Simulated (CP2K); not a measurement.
# C2H5BCl2N (SMILES [CH2]N(C)B(Cl)Cl): a chain of runs

Wanted: a structure relaxation (GFN1-xTB), then the harmonic vibrations of C2H5BCl2N. 

The results are computed with CP2K 2026.2.

1 further run of the same task is left out (set aside as unsound or not needed).

## 1. Starting point

C2H5BCl2N: 11 atoms, total charge 0, spin state doublet. As SMILES, `[CH2]N(C)B(Cl)Cl`. Geometry: a rough force-field guess. This is one conformer, not always the lowest. The run starts from this shape.

Bond lengths: C1–N2 1.459 Å, N2–C3 1.437 Å, N2–B4 1.523 Å, B4–Cl5 1.853 Å, B4–Cl6 1.878 Å, C1–H7 1.060 Å, C1–H8 1.133 Å, C3–H9 1.165 Å, C3–H10 1.125 Å, C3–H11 1.120 Å. Some angles: C1–N2–C3 107.4°, C1–N2–B4 113.8°, C3–N2–B4 107.4°, N2–B4–Cl5 119.8°, N2–B4–Cl6 121.2°, Cl5–B4–Cl6 118.3°, N2–C1–H7 113.1°, N2–C1–H8 106.0°, N2–C3–H9 114.2°, N2–C3–H10 112.9°.

## 2. A structure relaxation at GFN1-xTB (run 1)

File job.inp:

```
&GLOBAL
   PROJECT job
   RUN_TYPE GEO_OPT
   PRINT_LEVEL LOW
&END GLOBAL
&FORCE_EVAL
   METHOD QUICKSTEP
   &DFT
      CHARGE 0
      MULTIPLICITY 2
      UKS T
      &QS
         METHOD XTB
         EPS_DEFAULT 1.0E-10
         &XTB
            GFN_TYPE TBLITE
            &TBLITE
               METHOD GFN1
            &END TBLITE
            CHECK_ATOMIC_CHARGES F
         &END XTB
      &END QS
      &POISSON
         PERIODIC NONE
         POISSON_SOLVER ANALYTIC
      &END POISSON
      &SCF
         SCF_GUESS ATOMIC
         EPS_SCF 1.0E-07
         MAX_SCF 150
         ADDED_MOS 2
         &DIAGONALIZATION
            ALGORITHM STANDARD
         &END DIAGONALIZATION
         &MIXING
            METHOD DIRECT_P_MIXING
            ALPHA 0.4
         &END MIXING
      &END SCF
      &PRINT
         &MOMENTS
            PERIODIC F
            REFERENCE COM
            MAX_MOMENT 1
         &END MOMENTS
         &MULLIKEN OFF
         &END MULLIKEN
         &HIRSHFELD OFF
         &END HIRSHFELD
      &END PRINT
   &END DFT
   &SUBSYS
      &CELL
         ABC [angstrom] 19.9 20.2 19.6
         PERIODIC NONE
      &END CELL
      &COORD
         C     -0.984300    -1.108100     0.127100
         N     -0.008500    -0.191600    -0.452600
         C      1.178600    -0.259400     0.354700
         B     -0.464300     1.261700    -0.469800
         Cl    -0.675800     2.141300    -2.086800
         Cl    -1.076200     2.109000     1.090100
         H     -0.634400    -2.106800     0.183300
         H     -1.897400    -1.054300    -0.541000
         H      1.009800     0.005900     1.476800
         H      1.991000     0.431300    -0.003500
         H      1.626800    -1.286100     0.342300
      &END COORD
      &TOPOLOGY
         &CENTER_COORDINATES
         &END CENTER_COORDINATES
      &END TOPOLOGY
   &END SUBSYS
&END FORCE_EVAL
&MOTION
   &GEO_OPT
      OPTIMIZER BFGS
      MAX_ITER 100
      MAX_FORCE 1.0E-04
      RMS_FORCE 6.7E-05
   &END GEO_OPT
   &PRINT
      &TRAJECTORY
         &EACH
            GEO_OPT 1
         &END EACH
      &END TRAJECTORY
      &FORCES ON
         &EACH
            GEO_OPT 1
         &END EACH
      &END FORCES
      &RESTART OFF
      &END RESTART
      &RESTART_HISTORY OFF
      &END RESTART_HISTORY
   &END PRINT
&END MOTION
```

The run is started by

```console
$ OMP_NUM_THREADS=1 cp2k.psmp job.inp > job.out
```

The program printed:

```text
CP2K| version string:                                       CP2K version 2026.2
[...]
 GLOBAL| Method name                                                        CP2K
[...]
 GLOBAL| Run type                                                        GEO_OPT
[...]
                             - Atoms:                                         11
[...]
                             - Spherical basis functions:                     44
[...]
 Number of electrons:                                                         18
[...]
  *** SCF run converged in    20 steps ***
[...]
 ENERGY| Total FORCE_EVAL ( QS ) energy [hartree]            -20.006535989548347
[...]
 OPT| Step number                                                              0
[...]
 OPT| Total energy [hartree]                                      -20.0065359895
[...]
 OPT| Step number                                                             89
[...]
 OPT| Total energy [hartree]                                      -20.0630936199
[...]
 OPT| Step number                                                             90
[...]
 OPT| Total energy [hartree]                                      -20.0630936261
[...]
 ***                    GEOMETRY OPTIMIZATION COMPLETED                      ***
[...]
  *** SCF run converged in     2 steps ***
[...]
  Fermi energy:                                                -0.33054825591238
[...]
 TB_DIPOLE| Moment [Debye]          1.24347352      -2.11406460       1.03179597
 TB_DIPOLE| Derivative [a.u.]       0.00000000       0.00000000       0.00000000
 ENERGY| Total FORCE_EVAL ( QS ) energy [hartree]            -20.063093626138851
[...]
```

It took 9.3 s on 1 thread of Intel Xeon Platinum 8259CL at 2.50GHz (Skylake/Cascade Lake), shared host; peak memory 0.19 GiB.

Step by step:

```tsv
step	energy from the first frame kept (eV)	largest force (eV/Å)
1	0.0000	2.3547
5	-0.2431	0.1543
9	-0.2565	0.0837
13	-0.2856	0.3334
17	-0.6778	0.9440
21	-0.8632	1.3760
25	-0.9239	0.3010
29	-0.9570	0.1591
33	-0.9632	0.0706
37	-0.9640	0.0139
41	-0.9641	0.0095
45	-0.9643	0.0211
49	-0.9647	0.0329
53	-0.9650	0.0142
57	-0.9655	0.1127
61	-0.9597	0.4773
65	-0.9703	0.0687
69	-0.9723	0.0284
73	-0.9735	0.0249
77	-0.9737	0.2066
81	-0.9749	0.0288
85	-0.9750	0.0092
89	-0.9751	0.0020
91	-0.9751	0.0007
```

After the run. Bond lengths: C1–N2 1.381 Å, N2–C3 1.463 Å, N2–B4 1.420 Å, B4–Cl5 1.760 Å, B4–Cl6 1.763 Å, C1–H7 1.076 Å, C1–H8 1.076 Å, C3–H9 1.092 Å, C3–H10 1.088 Å, C3–H11 1.092 Å. Some angles: C1–N2–C3 114.3°, C1–N2–B4 123.5°, C3–N2–B4 122.1°, N2–B4–Cl5 120.0°, N2–B4–Cl6 120.8°, Cl5–B4–Cl6 119.2°, N2–C1–H7 119.4°, N2–C1–H8 118.9°, N2–C3–H9 109.6°, N2–C3–H10 109.6°.

## 3. The harmonic vibrations at GFN1-xTB (run 2)

File molecule.xyz:

```xyz
11

C      9.106252     8.933919     9.630230
N      9.787476    10.069207    10.022243
C     10.957384     9.810864    10.862273
B      9.400292    11.383640     9.651391
Cl     7.982771    11.629780     8.638378
Cl    10.324522    12.783570    10.194068
H      9.458497     7.968722     9.950135
H      8.233721     9.039025     9.010243
H     10.647373     9.295738    11.773756
H     11.433793    10.753636    11.124733
H     11.667911     9.185104    10.318398
```

File job.py:

```python
import numpy as np
from ase.io import read
from ase.calculators.cp2k import CP2K
from ase.vibrations import Vibrations
from ase.thermochemistry import IdealGasThermo

atoms = read("molecule.xyz")
atoms.set_cell([19.7, 20.8, 19.1])
atoms.center()
cp2k_input = """
&FORCE_EVAL
    METHOD Quickstep
    &DFT
        MULTIPLICITY 2
        SPIN_POLARIZED T
        # Quickstep
        &QS
            METHOD XTB
            EPS_DEFAULT 1.0E-10
            &XTB
                GFN_TYPE TBLITE
                &TBLITE
                    METHOD GFN1
                &END TBLITE
                CHECK_ATOMIC_CHARGES F
            &END XTB
        &END QS
        # no periodic images
        &POISSON
            PERIODIC NONE
            POISSON_SOLVER ANALYTIC
        &END POISSON
        # SCF settings
        &SCF
            SCF_GUESS ATOMIC
            EPS_SCF 1.0E-08
            MAX_SCF 150
            ADDED_MOS 2
            &DIAGONALIZATION
                ALGORITHM STANDARD
            &END DIAGONALIZATION
            &MIXING
                METHOD DIRECT_P_MIXING
                ALPHA 0.4
            &END MIXING
        &END SCF
        &PRINT
            &MOMENTS
                PERIODIC F
                REFERENCE COM
                MAX_MOMENT 1
            &END MOMENTS
            &MULLIKEN OFF
            &END MULLIKEN
            &HIRSHFELD OFF
            &END HIRSHFELD
        &END PRINT
    &END DFT
    &SUBSYS
    &END SUBSYS
&END FORCE_EVAL
"""
calculator = CP2K(command="cp2k.psmp -s", label="qs", inp=cp2k_input, basis_set=None, basis_set_file=None, potential_file=None, pseudo_potential=None, xc=None, cutoff=None, max_scf=None, charge=None, uks=False,
            force_eval_method=None, print_level="LOW", poisson_solver=None, stress_tensor=False)
atoms.calc = calculator
energy = atoms.get_potential_energy()
print(f"energy {energy:.6f} eV")
vib = Vibrations(atoms, delta=0.02)
vib.run()
vib.summary()
modes = vib.get_energies()[-27:]
thermo = IdealGasThermo(vib_energies=modes, potentialenergy=energy, atoms=atoms, geometry="nonlinear", symmetrynumber=1, spin=0.5, ignore_imag_modes=True)
thermo.get_gibbs_energy(temperature=200, pressure=101325.0)
```

The run is started by

```console
$ OMP_NUM_THREADS=1 python job.py
```

The program printed:

```text
energy -545.944542 eV
---------------------
  #    meV     cm^-1
---------------------
  0    1.3i     10.7i
  1    1.0i      7.7i
  2    0.7i      6.0i
  3    0.0i      0.1i
  4    0.0       0.0
  5    0.0       0.4
  6    7.8      63.3
  7   10.3      83.4
  8   16.4     132.2
  9   26.6     214.4
 10   30.2     243.5
 11   33.0     266.4
 12   39.2     316.3
 13   48.1     388.2
 14   48.9     394.3
 15   50.5     407.0
 16   66.9     539.8
 17  113.9     918.5
 18  115.9     934.9
 19  126.5    1020.3
 20  134.4    1083.8
 21  137.2    1106.3
 22  155.6    1255.2
 23  167.3    1349.4
 24  172.0    1387.2
 25  172.6    1391.7
 26  180.2    1453.8
 27  181.3    1462.1
 28  374.8    3022.8
 29  379.0    3056.6
 30  384.7    3102.6
 31  390.3    3147.7
 32  399.6    3223.3
---------------------
Zero-point energy: 1.982 eV
Enthalpy components at T = 200.00 K:
===============================
Enthalpy components at T = 200.00 K:
===============================
E_pot               -545.945 eV
E_ZPE                  1.982 eV
Cv_trans (0->T)        0.026 eV
Cv_rot (0->T)          0.026 eV
Cv_vib (0->T)          0.071 eV
-------------------------------
U                   -543.840 eV
===============================
(C_v -> C_p)           0.017 eV
-------------------------------
H                   -543.823 eV
===============================

Entropy components at T = 200.00 K and P = 101325.0 Pa:
=================================================
{"":15s}{"S":13s}     {"T*S:13s}
S_trans (1 bar)    0.0016661 eV/K        0.333 eV
S_rot              0.0011787 eV/K        0.236 eV
S_elec             0.0000597 eV/K        0.012 eV
S_vib              0.0006313 eV/K        0.126 eV
S (1 bar -> P)    -0.0000011 eV/K       -0.000 eV
-------------------------------------------------
S                  0.0035346 eV/K        0.707 eV
=================================================

Free energy components at T = 200.00 K and P = 101325.0 Pa:
=======================
    H       -543.823 eV
 -T*S         -0.707 eV
-----------------------
    G       -544.530 eV
=======================
```

qs.out:

```text
CP2K| version string:                                       CP2K version 2026.2
 CP2K| Input file name                                                    qs.inp

[... 121 lines left out ...]
  Repulsive potential energy:                                   0.15985223122329
[... 57 lines left out ...]
  Self-consistent dispersion energy:                            0.00000000000000
[... 60 lines left out ...]
  Electronic entropic energy:                                  -0.00000001563332
[... 60 lines left out ...]
  Total energy:                                               -20.06266347986896
[... 60 lines left out ...]
 TB_DIPOLE| Dipole type                                             non-periodic
[... 59 lines left out ...]
 TB_DIPOLE| Moment [a.u.]           0.48597306      -0.82937689       0.40397860
[... 58 lines left out ...]
 TB_DIPOLE| Derivative [a.u.]       0.00000000       0.00000000       0.00000000
[... 1 line left out ...]
 ENERGY| Total FORCE_EVAL ( QS ) energy [hartree]            -20.062945185465530

 Extrapolation method: ASPC

 Spin 1

 Number of electrons:                                                         18
 Number of occupied orbitals:                                                 18
 Number of molecular orbitals:                                                44

 Spin 2

 Number of electrons:                                                         17
 Number of occupied orbitals:                                                 17
 Number of molecular orbitals:                                                19

 Number of orbital functions:                                                 44
 Number of independent orbital functions:                                     44

 SCF WAVEFUNCTION OPTIMIZATION

  Step     Update method      Time    Convergence         Total energy    Change
  ------------------------------------------------------------------------------
     1 TBLite/Diag 0.40E+00    0.0     0.02937080       -20.0628113570 -2.01E+01
     2 TBLite/Diag 0.40E+00    0.0     0.00074867       -20.0628149257 -3.57E-06
     3 TBLite/Diag 0.40E+00    0.0     0.000211
```

Run time: 10 s. Hardware: 1 thread of Intel Xeon Platinum 8259CL at 2.50GHz (Skylake/Cascade Lake), shared host; peak memory 0.19 GiB.

## 4. Outcome

```
                                                               quantity             value
                               run 1, GFN1-xTB: total energy at the end      -20.06309 Eh
             run 1, GFN1-xTB: dipole moment (from atomic charges alone)            2.66 D
                            run 2, GFN1-xTB: lowest harmonic wavenumber           63 cm⁻¹
                           run 2, GFN1-xTB: highest harmonic wavenumber         3223 cm⁻¹
                                     run 2, GFN1-xTB: zero-point energy      191.2 kJ/mol
run 2, GFN1-xTB: ideal-gas entropy at 200 K (symmetry number 1 as used)  81.5 cal/(mol K)
```

**Reading.** The dipole (run 1, GFN1-xTB) comes from point charges on the atoms alone, without atomic dipoles, so it is partial. The optimisation (run 1, GFN1-xTB) took 90 steps and changed the energy by -1.539 eV. All 27 modes (run 2, GFN1-xTB) are real, so the shape is a minimum at this level.
